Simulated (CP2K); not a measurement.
# A workflow on C3H6AlF (SMILES C=[C](C)[AlH][F])

We compute a geometry optimisation (AM1), then the harmonic vibrations, then a transition-state search of C3H6AlF. 

The calculation is run with CP2K 2026.2.

3 further runs of the same task are left out: 1 that didn't finish, 2 set aside as unsound or not needed.

## (1) The system as given

C3H6AlF has 11 atoms, charge 0, and is taken as a singlet. As SMILES, `C=[C](C)[AlH][F]`. The shape comes from GFN2-xTB, which is rough for such elements, and wasn't checked as a minimum. This is one conformer, not always the lowest. The run starts from this shape.

Bond lengths: C1–C2 1.333 Å, C2–C3 1.504 Å, C2–Al4 1.982 Å, Al4–F5 1.648 Å, C1–H6 1.083 Å, C1–H7 1.082 Å, C3–H8 1.090 Å, C3–H9 1.092 Å, C3–H10 1.089 Å, Al4–H11 1.532 Å. Some angles: C1–C2–C3 122.5°, C1–C2–Al4 121.2°, C3–C2–Al4 116.2°, C2–Al4–F5 125.0°, C2–C1–H6 123.3°, C2–C1–H7 120.8°, C2–C3–H8 109.7°, C2–C3–H9 109.8°, C2–C3–H10 111.9°, C2–Al4–H11 120.0°.

## (2) A geometry optimisation at AM1 (run 1)

File calc.inp:

```
&global
 project calc
 run_type GEO_OPT
 print_level LOW
&end global

&force_eval
 method QS
 &dft
  &qs
   method AM1
   eps_default 1.0E-10
   &se
    &coulomb
     cutoff [angstrom] 50
     rc_range [angstrom] 0
    &end coulomb
    &exchange
     cutoff [angstrom] 50
     rc_range [angstrom] 0
    &end exchange
   &end se
  &end qs
  &poisson
   periodic NONE
   poisson_solver ANALYTIC
  &end poisson
  &scf
   scf_guess ATOMIC
   eps_scf 1.0E-07
   max_scf 100
   added_mos 2
   &diagonalization
    algorithm STANDARD
   &end diagonalization
   &mixing
    method DIRECT_P_MIXING
    alpha 0.4
   &end mixing
  &end scf
  &print
   &moments
    periodic F
    reference COM
    max_moment 1
   &end moments
   &mulliken OFF
   &end mulliken
   &hirshfeld OFF
   &end hirshfeld
  &end print
 &end dft
 &subsys
  &cell
   abc 19.7 20.4 20.3
   periodic NONE
  &end cell
  &coord
   UNIT bohr
   C     -0.0700710     2.9582718     0.3614857
   C      0.0116407     0.4504351     0.1413137
   C      1.5465897    -1.1883354     1.8846050
   Al    -1.8030822    -1.3163643    -2.6177998
   F     -3.7182629     0.0517974    -4.6569088
   H      0.9511370     3.9939929     1.8008145
   H     -1.2047571     4.0850210    -0.9134747
   H      0.4253018    -1.6836704     3.5405909
   H      2.0530552    -2.9447980     0.9288949
   H      3.2595886    -0.2413747     2.5205734
   H     -1.4511585    -4.1649942    -2.9900759
  &end coord
  &topology
   &center_coordinates
   &end center_coordinates
  &end topology
 &end subsys
&end force_eval

&motion
 &geo_opt
  optimizer BFGS
  max_iter 100
  max_force 1.0E-04
  rms_force 6.7E-05
 &end geo_opt
 &print
  &trajectory
   &each
    geo_opt 1
   &end each
  &end trajectory
  &forces ON
   &each
    geo_opt 1
   &end each
  &end forces
  &restart OFF
  &end restart
  &restart_history OFF
  &end restart_history
 &end print
&end motion
```

Command:

```console
$ OMP_NUM_THREADS=1 cp2k.psmp -i calc.inp -o calc.out
```

The program printed:

```text
CP2K| version string:                                       CP2K version 2026.2
[...]
 GLOBAL| Method name                                                        CP2K
[...]
 GLOBAL| Run type                                                        GEO_OPT
[...]
                             - Atoms:                                         11
[...]
                             - Spherical basis functions:                     26
[...]
 Number of electrons:                                                         28
[...]
     1 P_Mix/Diag. 0.40E+00    0.0     0.70673971       -29.8176502598 -2.98E+01
[...]
  *** SCF run converged in    18 steps ***
[...]
 ENERGY| Total FORCE_EVAL ( QS ) energy [hartree]            -36.851152654891237
[...]
 OPT| Step number                                                              0
[...]
 OPT| Total energy [hartree]                                      -36.8511526549
[...]
 OPT| Step number                                                             58
[...]
 OPT| Total energy [hartree]                                      -36.8793485546
[...]
    10 DIIS/Diag.  0.33E-07    0.0     0.00000003       -36.8793486651 -8.53E-14
  *** SCF run converged in    10 steps ***
  Core-core repulsion energy [eV]:                           1809.84056458035752
  Core Hamiltonian energy [eV]:                             -1611.92089058389979
  Two-electron integral energy [eV]:                        -2402.91557380428503
  Electronic energy [eV]:                                   -2813.37867748604231
  Total energy [eV]:                                        -1003.53811290568467
  Atomic reference energy [eV]:                               999.59111407651415
  Heat of formation [kcal/mol]:                               -91.01996250403100
[...]
 ENERGY| Total FORCE_EVAL ( QS ) energy [hartree]            -36.879348665095279
[...]
```

Wall time 2.4 s (1 thread of Arm Neoverse N1, shared host); peak memory 0.14 GiB.

Step by step:

| step | energy from the first frame kept (eV) | largest force (eV/Å) |
| --- | --- | --- |
| 1 | 0.0000 | 1.9750 |
| 4 | -0.2384 | 0.2483 |
| 7 | -0.2526 | 0.0693 |
| 10 | -0.2559 | 0.0591 |
| 13 | -0.2570 | 0.0974 |
| 16 | -0.2576 | 0.0112 |
| 19 | -0.2577 | 0.0205 |
| 22 | -0.2585 | 0.0796 |
| 25 | -0.2598 | 0.1389 |
| 28 | -0.2608 | 0.0919 |
| 31 | -0.2612 | 0.0965 |
| 34 | -0.2607 | 0.1699 |
| 37 | -0.2602 | 0.2214 |
| 40 | -0.2489 | 0.5591 |
| 43 | -0.2237 | 0.9420 |
| 46 | -0.2609 | 0.2179 |
| 49 | -0.2613 | 0.2024 |
| 52 | -0.2628 | 0.0959 |
| 55 | -0.2632 | 0.0449 |
| 58 | -0.2633 | 0.0095 |
| 60 | -0.2633 | 0.0044 |

After the run. Bond lengths: C1–C2 1.337 Å, C2–C3 1.481 Å, C2–Al4 1.747 Å, Al4–F5 1.585 Å, C1–H6 1.101 Å, C1–H7 1.101 Å, C3–H8 1.120 Å, C3–H9 1.120 Å, C3–H10 1.119 Å, Al4–H11 1.425 Å. Some angles: C1–C2–C3 121.7°, C1–C2–Al4 120.4°, C3–C2–Al4 117.9°, C2–Al4–F5 117.5°, C2–C1–H6 123.2°, C2–C1–H7 122.3°, C2–C3–H8 110.4°, C2–C3–H9 110.5°, C2–C3–H10 112.1°, C2–Al4–H11 125.0°.

## (3) Vibrational wavenumbers at AM1 (run 2)

File qs.inp:

```
&GLOBAL
   PROJECT qs
   RUN_TYPE VIBRATIONAL_ANALYSIS
   PRINT_LEVEL LOW
&END GLOBAL

&FORCE_EVAL
   METHOD Quickstep
   &DFT
      &QS
         METHOD AM1
         EPS_DEFAULT 1.0E-10
         &SE
            &COULOMB
               CUTOFF [angstrom] 50
               RC_RANGE [angstrom] 0
            &END COULOMB
            &EXCHANGE
               CUTOFF [angstrom] 50
               RC_RANGE [angstrom] 0
            &END EXCHANGE
         &END SE
      &END QS
      # no periodic images
      &POISSON
         PERIODIC NONE
         POISSON_SOLVER ANALYTIC
      &END POISSON
      # self-consistent field
      &SCF
         SCF_GUESS ATOMIC
         EPS_SCF 1.0E-08
         MAX_SCF 100
         ADDED_MOS 2
         &DIAGONALIZATION
            ALGORITHM STANDARD
         &END DIAGONALIZATION
         &MIXING
            METHOD DIRECT_P_MIXING
            ALPHA 0.4
         &END MIXING
      &END SCF
      &PRINT
         &MOMENTS
            PERIODIC F
            REFERENCE COM
            MAX_MOMENT 1
         &END MOMENTS
         &MULLIKEN OFF
         &END MULLIKEN
         &HIRSHFELD OFF
         &END HIRSHFELD
      &END PRINT
   &END DFT
   # structure
   &SUBSYS
      &CELL
         ABC 19.3 20.2 19.8
         PERIODIC NONE
      &END CELL
      &COORD
         UNIT bohr
         C     18.8391011    22.1478699    19.8145589
         C     18.8383207    19.6226988    19.7388961
         C     20.3527623    18.0958889    21.5289260
         Al    17.0205629    18.0211672    17.4957572
         F     15.4032370    19.6752124    15.5929617
         H     19.9461348    23.2468647    21.1901888
         H     17.7207934    23.2995710    18.4918375
         H     19.0930955    16.8492687    22.6855328
         H     21.7127831    16.8595204    20.4803566
         H     21.4675703    19.3051681    22.8593612
         H     16.8800996    15.3426524    17.2487813
      &END COORD
      &TOPOLOGY
         &CENTER_COORDINATES
         &END CENTER_COORDINATES
      &END TOPOLOGY
   &END SUBSYS
&END FORCE_EVAL

&VIBRATIONAL_ANALYSIS
   DX 0.005
   INTENSITIES T
   NPROC_REP 1
   &PRINT
      &PROGRAM_RUN_INFO ON
      &END PROGRAM_RUN_INFO
   &END PRINT
&END VIBRATIONAL_ANALYSIS
```

Command:

```console
$ OMP_NUM_THREADS=1 cp2k.psmp qs.inp > qs.out
```

The program printed:

```text
CP2K| version string:                                       CP2K version 2026.2
[...]
 GLOBAL| Method name                                                        CP2K
[...]
 GLOBAL| Run type                                           VIBRATIONAL_ANALYSIS
[...]
                             - Atoms:                                         11
[...]
                             - Spherical basis functions:                     26
[...]
  Dipole moment [Debye]
    X=   -0.00031901 Y=    0.00287112 Z=    0.01584817     Total=     0.01610930
 VIB|
[...]
 VIB|Frequency (cm^-1)  5.4285623763E+01    6.5438099278E+01    1.4819311342E+02
 VIB|IR int (KM/Mole)   7.4650219460E-01    4.0654365918E-01    1.4011344635E+00
[...]
 VIB|Frequency (cm^-1)  1.9571042064E+03    3.0377386345E+03    3.0409683974E+03
 VIB|IR int (KM/Mole)   1.9532860553E+01    5.6773166431E-01    7.4539386763E-01
[...]
 VIB|Frequency (cm^-1)  3.1379015603E+03    3.1492045938E+03    3.1903697760E+03
 VIB|IR int (KM/Mole)   8.6737841273E-01    5.3168766281E+00    2.3071866117E+01
[...]
```

Wall time 3.3 s (1 thread of Arm Neoverse N1, shared host); peak memory 0.14 GiB.

## (4) A saddle-point search at AM1 (run 3)

File run.inp:

```
&GLOBAL
  PROJECT_NAME run
  RUN_TYPE GEO_OPT
  PRINT_LEVEL LOW
&END GLOBAL

&FORCE_EVAL
  METHOD Quickstep
  &DFT
    CHARGE 0
    MULTIPLICITY 1
    &QS
      METHOD AM1
      EPS_DEFAULT 1.0E-10
      &SE
        &COULOMB
          CUTOFF [angstrom] 50
          RC_RANGE [angstrom] 0
        &END COULOMB
        &EXCHANGE
          CUTOFF [angstrom] 50
          RC_RANGE [angstrom] 0
        &END EXCHANGE
      &END SE
    &END QS
    &POISSON
      PERIODIC NONE
      POISSON_SOLVER ANALYTIC
    &END POISSON
    &SCF
      SCF_GUESS ATOMIC
      EPS_SCF 1.0E-08
      MAX_SCF 100
      ADDED_MOS 2
      &DIAGONALIZATION
        ALGORITHM STANDARD
      &END DIAGONALIZATION
      &MIXING
        METHOD DIRECT_P_MIXING
        ALPHA 0.4
      &END MIXING
    &END SCF
    &PRINT
      &MOMENTS
        PERIODIC F
        REFERENCE COM
        MAX_MOMENT 1
      &END MOMENTS
      &MULLIKEN OFF
      &END MULLIKEN
      &HIRSHFELD OFF
      &END HIRSHFELD
    &END PRINT
  &END DFT
  &SUBSYS
    &CELL
      ABC [angstrom] 19.3 20.2 19.8
      PERIODIC NONE
    &END CELL
    &COORD
      UNIT bohr
      C     18.9776596    22.1512525    19.7003930
      C     18.8621048    19.6232789    19.7191428
      C     20.1254018    18.0905202    21.7166060
      Al    17.2350279    18.0264452    17.3181475
      F     15.1268343    19.6682185    15.8219021
      H     20.0291902    23.2486523    21.1219697
      H     18.0101596    23.3068143    18.2535468
      H     18.6572830    17.1652630    22.9941289
      H     21.3291403    16.5311314    20.8479121
      H     21.3807507    19.2970649    22.9317566
      H     17.6575367    15.3613815    16.6053164
    &END COORD
    &TOPOLOGY
      &CENTER_COORDINATES
      &END CENTER_COORDINATES
    &END TOPOLOGY
  &END SUBSYS
&END FORCE_EVAL

&MOTION
  &GEO_OPT
    TYPE TRANSITION_STATE
    OPTIMIZER CG
    MAX_ITER 60
    MAX_FORCE 6.0E-4
    RMS_FORCE 4.0E-4
    &CG
      &LINE_SEARCH
        TYPE 2PNT
        &2PNT
          MAX_ALLOWED_STEP 0.15
          LINMIN_GRAD_ONLY T
        &END 2PNT
      &END LINE_SEARCH
    &END CG
    &TRANSITION_STATE
      METHOD DIMER
      &DIMER
        DR [angstrom] 0.01
        INTERPOLATE_GRADIENT T
        ANGLE_TOLERANCE [deg] 5.0
        &ROT_OPT
          OPTIMIZER CG
          MAX_ITER 10
          &CG
            &LINE_SEARCH
              TYPE 2PNT
              &2PNT
                MAX_ALLOWED_STEP 0.15
              &END 2PNT
            &END LINE_SEARCH
          &END CG
        &END ROT_OPT
        &DIMER_VECTOR
            0.09165   0.00224  -0.07552
            0.01573   0.00038  -0.01307
           -0.15039  -0.00355   0.12414
            0.14186   0.00349  -0.11748
           -0.18283  -0.00463   0.15144
            0.05494   0.00118  -0.04512
            0.19141   0.00479  -0.15762
           -0.28828   0.20902   0.20413
           -0.25377  -0.21722   0.24313
           -0.05743  -0.00536   0.04789
            0.51425   0.01239  -0.42563
        &END DIMER_VECTOR
      &END DIMER
    &END TRANSITION_STATE
  &END GEO_OPT
  &PRINT
    &TRAJECTORY
      &EACH
        GEO_OPT 1
      &END EACH
    &END TRAJECTORY
    &FORCES ON
      &EACH
        GEO_OPT 1
      &END EACH
    &END FORCES
    &RESTART OFF
    &END RESTART
    &RESTART_HISTORY OFF
    &END RESTART_HISTORY
  &END PRINT
&END MOTION
```

Command:

```console
$ OMP_NUM_THREADS=1 cp2k.psmp run.inp > run.out
```

The program printed:

```text
CP2K| version string:                                       CP2K version 2026.2
 CP2K| Input file name                                                   run.inp

[... 188 lines left out ...]
 SE_DIPOLE| Moment [a.u.]          -0.39778715       0.03559701      -0.33455580
[... 676 lines left out ...]
  Heat of formation [kcal/mol]:                               -88.36675246142261
[... 638 lines left out ...]
  Total energy [eV]:                                         -998.57153996496857
[... 597 lines left out ...]
 SE_DIPOLE| Dipole type                                             non-periodic
[... 587 lines left out ...]
 write_final_structure: Done!
[... 22 lines left out ...]
 -------------------------------------------------------------------------------
```

It took 16 s on 1 thread of Arm Neoverse N1, shared host; peak memory 0.14 GiB.

No converged result was reached.

## (5) What came out

| quantity | value |
| --- | --- |
| run 1, AM1: total energy at the end | -36.87935 Eh |
| run 1, AM1: dipole moment | 1.24 D |
| run 1, AM1: heat of formation | -91.0 kcal/mol |
| run 2, AM1: lowest harmonic wavenumber | 54 cm⁻¹ |
| run 2, AM1: highest harmonic wavenumber | 3190 cm⁻¹ |
| run 2, AM1: zero-point energy | 212.5 kJ/mol |
| run 3, AM1 | no result (not converged) |

What this shows: The optimisation (run 1, AM1) took 59 steps. All 27 modes (run 2, AM1) are real, so the shape is a minimum at this level. 
